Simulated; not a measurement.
# Ionisation of At⁺: one atom, several choices of relativity

The task here is to estimate one member of a computed series from the others.

The numbers are computed with a radial shooting solver on a logarithmic mesh, Libxc functionals (Kohn-Sham, PBE, spin-unpolarised, spherical densities), except any that are marked as measured or tabulated.

## The system

```
element       : astatine (Z = 85)
charge        : +1
electrons     : 84
configuration : [Hg] 6p4
ion           : At²⁺, [Hg] 6p3
choices       : non-relativistic; scalar-relativistic; Dirac, 2j+1 shares; Dirac, low j first; scalar-relativistic, finite nucleus; Dirac, 2j+1 shares, finite nucleus; Dirac, c × 0.75; Dirac, c × 1.25; Dirac, c × 2
```

Set-up of the first run:

Input:

```text
Z 85
configuration [Hg] 6p4 7s0 5f0
relativity non-relativistic
functional pbe,pbe
spin unpolarised
nucleus point
```

Among the steps run: non-relativistic: At⁺.

One table of the session follows, with a row left open; its other results are not shown here.

It belongs to the step «non-relativistic: At⁺». Radial moments (bohr):

```
level     <r>  outermost maximum (interpolated)  90 % within  nodes
   4p       ?                                 ?            ?      ?
   4d  0.4093                             0.372        0.606      1
   4f  0.4095                             0.323        0.641      0
   5s  0.8804                             0.821         1.25      4
   5p  0.9338                             0.857         1.34      3
   5d   1.105                             0.960         1.63      2
   6s   2.157                              1.92         3.10      5
   6p   2.536                              2.19         3.70      4
```

Estimate the missing values for 4p.

As computed: <r>: 0.4080; outermost maximum (interpolated): 0.382; 90 % within: 0.589; nodes: 2. In the column «<r>» it is the lowest.

To keep in mind: Spin polarisation and multiplet splitting of open shells are left out at every level.

Timing: 18 timed runs behind this took 0.1 to 0.16 s of wall time each (median 0.15 s), on one thread (processor not recorded).
